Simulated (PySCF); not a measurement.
**Si³⁺ with other numerical set-ups**

Aim: see how much the energy and properties of Si³⁺ depend on the numerical set-up.

Computed with PySCF 2.14.0. Level: method and basis as typed in the scripts.

4 further runs of the same task are left out: 3 that didn't finish, 1 set aside as unsound or not needed.

## (1) The atom

Si³⁺: 1 atom, charge 3, spin multiplicity 2.

## (2) The base run

input.py

```python
from pyscf import gto, scf

mol = gto.M(
    atom='Si 0 0 0',
    basis='crenbl',
    ecp={'Si': 'crenbl'},
    charge=3,
    spin=1,
    verbose=4,
)
mf = scf.UHF(mol)
mf.kernel()
mf.mulliken_pop()
mf.dip_moment()
print('orbital energies (hartree):', [e[max(0, n-3):n+3].round(4) for e, n in zip(mf.mo_energy, mol.nelec)])
```

Command:

```console
> OMP_NUM_THREADS=1 python input.py
```

Its log is not repeated here.

In short: E(SCF) = -1.639403 Eh, ⟨S²⟩ = 0.750.

## (3) Cc-pvtz (core potential off)

Variant 1 changes basis set: crenbl → cc-pvtz; core potential: on → off. The core potential changes with it: totals don't compare.

input.py

```python
from pyscf import gto, scf

mol = gto.M(
    atom='Si 0 0 0',
    basis='cc-pvtz',
    charge=3,
    spin=1,
    verbose=4,
)
mf = scf.UHF(mol)
mf.kernel()
mf.analyze()
print('orbital energies (hartree):', [e[max(0, n-3):n+3].round(4) for e, n in zip(mf.mo_energy, mol.nelec)])
```

Command:

```console
> OMP_NUM_THREADS=1 python input.py
```

Log:

```text
PySCF version 2.14.0

[INPUT] verbose = 4
[INPUT] num. atoms = 1
[INPUT] num. electrons = 11
[INPUT] charge = 3
[INPUT] spin (= nelec alpha-beta = 2S) = 1
[INPUT] symmetry False subgroup None
[INPUT] Mole.unit = angstrom
[INPUT] Symbol           X                Y                Z      unit          X                Y                Z       unit  Magmom
[INPUT]  1 Si     0.000000000000   0.000000000000   0.000000000000 AA    0.000000000000   0.000000000000   0.000000000000 Bohr   0.0

nuclear repulsion = 0
number of shells = 9
number of NR pGTOs = 59
number of NR cGTOs = 34
basis = cc-pvtz
ecp = {}

******** <class 'pyscf.scf.uhf.UHF'> ********
method = UHF
initial guess = minao
damping factor = 0
level_shift factor = 0
DIIS = <class 'pyscf.scf.diis.CDIIS'>
diis_start_cycle = 1
diis_space = 8
diis_damp = 0
SCF conv_tol = 1e-09
SCF conv_tol_grad = None
SCF max_cycles = 50
direct_scf = True
direct_scf_tol = 1e-13
number electrons alpha = 6  beta = 5
Set gradient conv threshold to 3.16228e-05
init E= -288.60143118306
[... the frontier-level lines of each cycle are left out ...]

cycle= 1 E= -286.772456352405  delta_E= 1.83  |g|= 0.234  |ddm|= 0.742
cycle= 2 E= -286.817151108309  delta_E= -0.0447  |g|= 0.0588  |ddm|= 0.391
cycle= 3 E= -286.819696088489  delta_E= -0.00254  |g|= 0.0117  |ddm|= 0.108
cycle= 4 E= -286.819819597207  delta_E= -0.000124  |g|= 0.000582  |ddm|= 0.0283
cycle= 5 E= -286.819819714743  delta_E= -1.18e-07  |g|= 2.83e-05  |ddm|= 0.00142
cycle= 6 E= -286.819819715031  delta_E= -2.88e-10  |g|= 1.19e-06  |ddm|= 8.56e-05
Extra cycle  E= -286.819819715031  delta_E= -4.55e-13  |g|= 2.39e-07  |ddm|= 2.1e-06
converged SCF energy = -286.819819715031  <S^2> = 0.75003315  2S+1 = 2.0000331
**** SCF Summaries ****
Total Energy =                        -286.819819715031258
Nuclear Repulsion Energy =               0.000000000000000
One-electron Energy =                 -383.118235809890734
Two-electron Energy =                   96.298416094859476
Two-electron Coulomb Energy =          115.814041685440714
DFT Exchange-Correlation Energy =      -19.515625590581237
**** MO energy ****
                             alpha | beta                alpha | beta
MO #1   energy= -70.2010267427668  | -70.1836229555663  occ= 1 | 1
MO #2   energy= -7.50201319075021  | -7.46533677015628  occ= 1 | 1
MO #3   energy= -5.59508691391232  | -5.58090429923825  occ= 1 | 1
MO #4   energy= -5.59508691391231  | -5.58090429923824  occ= 1 | 1
MO #5   energy= -5.5950869139123   | -5.58090429923823  occ= 1 | 1
MO #6   energy= -1.64143153817676  | -1.16801459090661  occ= 1 | 0
MO #7   energy= -0.972934001014119 | -0.878225645427581 occ= 0 | 0
MO #8   energy= -0.972934001014117 | -0.878225645427578 occ= 0 | 0
MO #9   energy= -0.972934001014115 | -0.878225645427576 occ= 0 | 0
MO #10  energy= -0.541020087158843 | -0.509729179541137 occ= 0 | 0
MO #11  energy= -0.541020087158842 | -0.509729179541137 occ= 0 | 0
MO #12  energy= -0.541020087158842 | -0.509729179541136 occ= 0 | 0
MO #13  energy= -0.541020087158841 | -0.509729179541136 occ= 0 | 0
MO #14  energy= -0.541020087158839 | -0.509729179541134 occ= 0 | 0
MO #15  energy= -0.495711110375932 | -0.467734826183469 occ= 0 | 0
MO #16  energy= -0.397041098875194 | -0.380635421219464 occ= 0 | 0
MO #17  energy= -0.397041098875193 | -0.380635421219462 occ= 0 | 0
MO #18  energy= -0.397041098875186 | -0.380635421219454 occ= 0 | 0
MO #19  energy= 0.133410027830134  | 0.161882676267663  occ= 0 | 0
MO #20  energy= 0.133410027830137  | 0.161882676267666  occ= 0 | 0
MO #21  energy= 0.133410027830139  | 0.161882676267669  occ= 0 | 0
MO #22  energy= 0.133410027830142  | 0.16188267626767   occ= 0 | 0
MO #23  energy= 0.133410027830144  | 0.161882676267674  occ= 0 | 0
MO #24  energy= 0.193871902498533  | 0.214707928449089  occ= 0 | 0
MO #25  energy= 0.193871902498535  | 0.214707928449092  occ= 0 | 0
MO #26  energy= 0.193871902498535  | 0.214707928449092  occ= 0 | 0
MO #27  energy= 0.193871902498535  | 0.214707928449092  occ= 0 | 0
MO #28  energy= 0.193871902498536  | 0.214707928449093  occ= 0 | 0
MO #29  energy= 0.193871902498537  | 0.214707928449095  occ= 0 | 0
MO #30  energy= 0.193871902498538  | 0.214707928449097  occ= 0 | 0
MO #31  energy= 1.11453913469925   | 1.16475494248285   occ= 0 | 0
MO #32  energy= 1.27833769390393   | 1.30470339597169   occ= 0 | 0
MO #33  energy= 1.27833769390396   | 1.30470339597171   occ= 0 | 0
MO #34  energy= 1.27833769390398   | 1.30470339597172   occ= 0 | 0

To work with the spin densities directly, `use mulliken_meta_spin()` only printing them here.

 ** Mulliken spin pop alpha/beta on meta-lowdin orthogonal AOs **
 ** Mulliken Spin Density (per AO)  **
spin_pop of  0 Si 1s        0.00000
spin_pop of  0 Si 2s        0.00035
spin_pop of  0 Si 3s        0.95888
spin_pop of  0 Si 4s        0.03869
spin_pop of  0 Si 5s        0.00209
spin_pop of  0 Si 2px       0.00002
spin_pop of  0 Si 2py       0.00002
spin_pop of  0 Si 2pz       0.00002
spin_pop of  0 Si 3px      -0.00001
spin_pop of  0 Si 3py      -0.00001
spin_pop of  0 Si 3pz      -0.00001
spin_pop of  0 Si 4px      -0.00001
spin_pop of  0 Si 4py      -0.00001
spin_pop of  0 Si 4pz      -0.00001
spin_pop of  0 Si 5px       0.00000
spin_pop of  0 Si 5py       0.00000
spin_pop of  0 Si 5pz       0.00000
spin_pop of  0 Si 3dxy     -0.00000
spin_pop of  0 Si 3dyz      0.00000
spin_pop of  0 Si 3dz^2    -0.00000
spin_pop of  0 Si 3dxz     -0.00000
spin_pop of  0 Si 3dx2-y2   -0.00000
spin_pop of  0 Si 4dxy      0.00000
spin_pop of  0 Si 4dyz      0.00000
spin_pop of  0 Si 4dz^2     0.00000
spin_pop of  0 Si 4dxz     -0.00000
spin_pop of  0 Si 4dx2-y2   -0.00000
spin_pop of  0 Si 4f-3      0.00000
spin_pop of  0 Si 4f-2      0.00000
spin_pop of  0 Si 4f-1      0.00000
spin_pop of  0 Si 4f+0     -0.00000
spin_pop of  0 Si 4f+1     -0.00000
spin_pop of  0 Si 4f+2      0.00000
spin_pop of  0 Si 4f+3     -0.00000
 ** Mulliken Spin Density (per atom)  **
spin density of  0 Si =      1.00000
 ** Mulliken pop alpha/beta on meta-lowdin orthogonal AOs **
 ** Mulliken pop       alpha | beta **
pop of  0 Si 1s        1.00000 | 1.00000
pop of  0 Si 2s        0.99997 | 0.99962
pop of  0 Si 3s        0.95924 | 0.00036
pop of  0 Si 4s        0.03870 | 0.00001
pop of  0 Si 5s        0.00209 | 0.00001
pop of  0 Si 2px       0.99999 | 0.99997
pop of  0 Si 2py       0.99999 | 0.99997
pop of  0 Si 2pz       0.99999 | 0.99997
pop of  0 Si 3px       0.00000 | 0.00002
pop of  0 Si 3py       0.00000 | 0.00002
pop of  0 Si 3pz       0.00000 | 0.00002
pop of  0 Si 4px       0.00000 | 0.00001
pop of  0 Si 4py       0.00000 | 0.00001
pop of  0 Si 4pz       0.00000 | 0.00001
pop of  0 Si 5px       0.00000 | 0.00000
pop of  0 Si 5py       0.00000 | 0.00000
pop of  0 Si 5pz       0.00000 | 0.00000
pop of  0 Si 3dxy      0.00000 | 0.00000
pop of  0 Si 3dyz      0.00000 | 0.00000
pop of  0 Si 3dz^2     0.00000 | 0.00000
pop of  0 Si 3dxz      0.00000 | 0.00000
pop of  0 Si 3dx2-y2    0.00000 | 0.00000
pop of  0 Si 4dxy      0.00000 | 0.00000
pop of  0 Si 4dyz      0.00000 | 0.00000
pop of  0 Si 4dz^2     0.00000 | 0.00000
pop of  0 Si 4dxz      0.00000 | 0.00000
pop of  0 Si 4dx2-y2    0.00000 | 0.00000
pop of  0 Si 4f-3      0.00000 | 0.00000
pop of  0 Si 4f-2      0.00000 | 0.00000
pop of  0 Si 4f-1      0.00000 | 0.00000
pop of  0 Si 4f+0      0.00000 | 0.00000
pop of  0 Si 4f+1      0.00000 | 0.00000
pop of  0 Si 4f+2      0.00000 | 0.00000
pop of  0 Si 4f+3      0.00000 | 0.00000
In total             6.00000 | 5.00000
 ** Mulliken atomic charges   ( Nelec_alpha | Nelec_beta ) **
charge of  0Si =      3.00000  (     6.00000      5.00000 )

WARN: System has nonzero charge 3; the dipole moment is origin-dependent.
Location of origin: [0. 0. 0.]

Dipole moment(X, Y, Z, Debye):  0.00000,  0.00000,  0.00000
orbital energies (hartree): [array([-5.5951, -5.5951, -1.6414, -0.9729, -0.9729, -0.9729]), array([-5.5809, -5.5809, -5.5809, -1.168 , -0.8782, -0.8782])]
```

Wall time 1.2 s (1 thread of Intel Xeon Platinum 8488C, shared host); peak memory 0.12 GiB.

Outcome: E(SCF) = -286.819820 Eh, 6 cycles, ⟨S²⟩ = 0.750.

## (4) Sto-3g (core potential off)

Variant 2 changes basis set: crenbl → sto-3g; core potential: on → off. The core potential changes with it: totals don't compare.

input.py

```python
from pyscf import gto, scf

mol = gto.M(
    atom='Si 0 0 0',
    basis='sto-3g',
    charge=3,
    spin=1,
    verbose=4,
)
mf = scf.UHF(mol)
mf.kernel()
mf.analyze()
print('orbital energies (hartree):', [e[max(0, n-3):n+3].round(4) for e, n in zip(mf.mo_energy, mol.nelec)])
```

Command:

```console
> OMP_NUM_THREADS=1 python input.py
```

Log:

```text
PySCF version 2.14.0

[INPUT] verbose = 4
[INPUT] num. atoms = 1
[INPUT] num. electrons = 11
[INPUT] charge = 3
[INPUT] spin (= nelec alpha-beta = 2S) = 1
[INPUT] symmetry False subgroup None
[INPUT] Mole.unit = angstrom
[INPUT] Symbol           X                Y                Z      unit          X                Y                Z       unit  Magmom
[INPUT]  1 Si     0.000000000000   0.000000000000   0.000000000000 AA    0.000000000000   0.000000000000   0.000000000000 Bohr   0.0

nuclear repulsion = 0
number of shells = 5
number of NR pGTOs = 27
number of NR cGTOs = 9
basis = sto-3g
ecp = {}

******** <class 'pyscf.scf.uhf.UHF'> ********
method = UHF
initial guess = minao
damping factor = 0
level_shift factor = 0
DIIS = <class 'pyscf.scf.diis.CDIIS'>
diis_start_cycle = 1
diis_space = 8
diis_damp = 0
SCF conv_tol = 1e-09
SCF conv_tol_grad = None
SCF max_cycles = 50
direct_scf = True
direct_scf_tol = 1e-13
number electrons alpha = 6  beta = 5
Set gradient conv threshold to 3.16228e-05
init E= -284.995762085455
[... the frontier-level lines of each cycle are left out ...]

cycle= 1 E= -283.61258505392  delta_E= 1.38  |g|= 0.13  |ddm|= 1.48
cycle= 2 E= -283.616352228162  delta_E= -0.00377  |g|= 0.00504  |ddm|= 0.044
cycle= 3 E= -283.616357858566  delta_E= -5.63e-06  |g|= 0.000293  |ddm|= 0.00173
cycle= 4 E= -283.616357880578  delta_E= -2.2e-08  |g|= 1.65e-05  |ddm|= 0.000112
cycle= 5 E= -283.616357880646  delta_E= -6.82e-11  |g|= 4.12e-07  |ddm|= 6.52e-06
Extra cycle  E= -283.616357880646  delta_E= 1.14e-13  |g|= 3.87e-08  |ddm|= 1.17e-07
converged SCF energy = -283.616357880646  <S^2> = 0.75001993  2S+1 = 2.0000199
**** SCF Summaries ****
Total Energy =                        -283.616357880645864
Nuclear Repulsion Energy =               0.000000000000000
One-electron Energy =                 -378.795677415621526
Two-electron Energy =                   95.179319534975662
Two-electron Coulomb Energy =          114.640038273759345
DFT Exchange-Correlation Energy =      -19.460718738783683
**** MO energy ****
                             alpha | beta                alpha | beta
MO #1   energy= -69.5548909722582  | -69.5414832574552  occ= 1 | 1
MO #2   energy= -7.46173548151016  | -7.43241605971425  occ= 1 | 1
MO #3   energy= -5.47613029922271  | -5.46560711250336  occ= 1 | 1
MO #4   energy= -5.4761302992227   | -5.46560711250336  occ= 1 | 1
MO #5   energy= -5.4761302992227   | -5.46560711250336  occ= 1 | 1
MO #6   energy= -1.62130040882501  | -1.18149053812177  occ= 1 | 0
MO #7   energy= -0.96975171554057  | -0.868861533934887 occ= 0 | 0
MO #8   energy= -0.969751715540569 | -0.868861533934887 occ= 0 | 0
MO #9   energy= -0.969751715540565 | -0.868861533934886 occ= 0 | 0

To work with the spin densities directly, `use mulliken_meta_spin()` only printing them here.

 ** Mulliken spin pop alpha/beta on meta-lowdin orthogonal AOs **
 ** Mulliken Spin Density (per AO)  **
spin_pop of  0 Si 1s        0.00000
spin_pop of  0 Si 2s        0.00033
spin_pop of  0 Si 3s        0.99967
spin_pop of  0 Si 2px      -0.00002
spin_pop of  0 Si 2py      -0.00002
spin_pop of  0 Si 2pz      -0.00002
spin_pop of  0 Si 3px       0.00002
spin_pop of  0 Si 3py       0.00002
spin_pop of  0 Si 3pz       0.00002
 ** Mulliken Spin Density (per atom)  **
spin density of  0 Si =      1.00000
 ** Mulliken pop alpha/beta on meta-lowdin orthogonal AOs **
 ** Mulliken pop       alpha | beta **
pop of  0 Si 1s        1.00000 | 1.00000
pop of  0 Si 2s        1.00000 | 0.99967
pop of  0 Si 3s        1.00000 | 0.00033
pop of  0 Si 2px       0.99997 | 0.99999
pop of  0 Si 2py       0.99997 | 0.99999
pop of  0 Si 2pz       0.99997 | 0.99999
pop of  0 Si 3px       0.00003 | 0.00001
pop of  0 Si 3py       0.00003 | 0.00001
pop of  0 Si 3pz       0.00003 | 0.00001
In total             6.00000 | 5.00000
 ** Mulliken atomic charges   ( Nelec_alpha | Nelec_beta ) **
charge of  0Si =      3.00000  (     6.00000      5.00000 )

WARN: System has nonzero charge 3; the dipole moment is origin-dependent.
Location of origin: [0. 0. 0.]

Dipole moment(X, Y, Z, Debye):  0.00000, -0.00000, -0.00000
orbital energies (hartree): [array([-5.4761, -5.4761, -1.6213, -0.9698, -0.9698, -0.9698]), array([-5.4656, -5.4656, -5.4656, -1.1815, -0.8689, -0.8689])]
```

Run time: 0.99 s. Hardware: 1 thread of Intel Xeon Platinum 8488C, shared host.

Outcome: E(SCF) = -283.616358 Eh, 5 cycles, ⟨S²⟩ = 0.750.

(Part 1 of 2 ends here.)
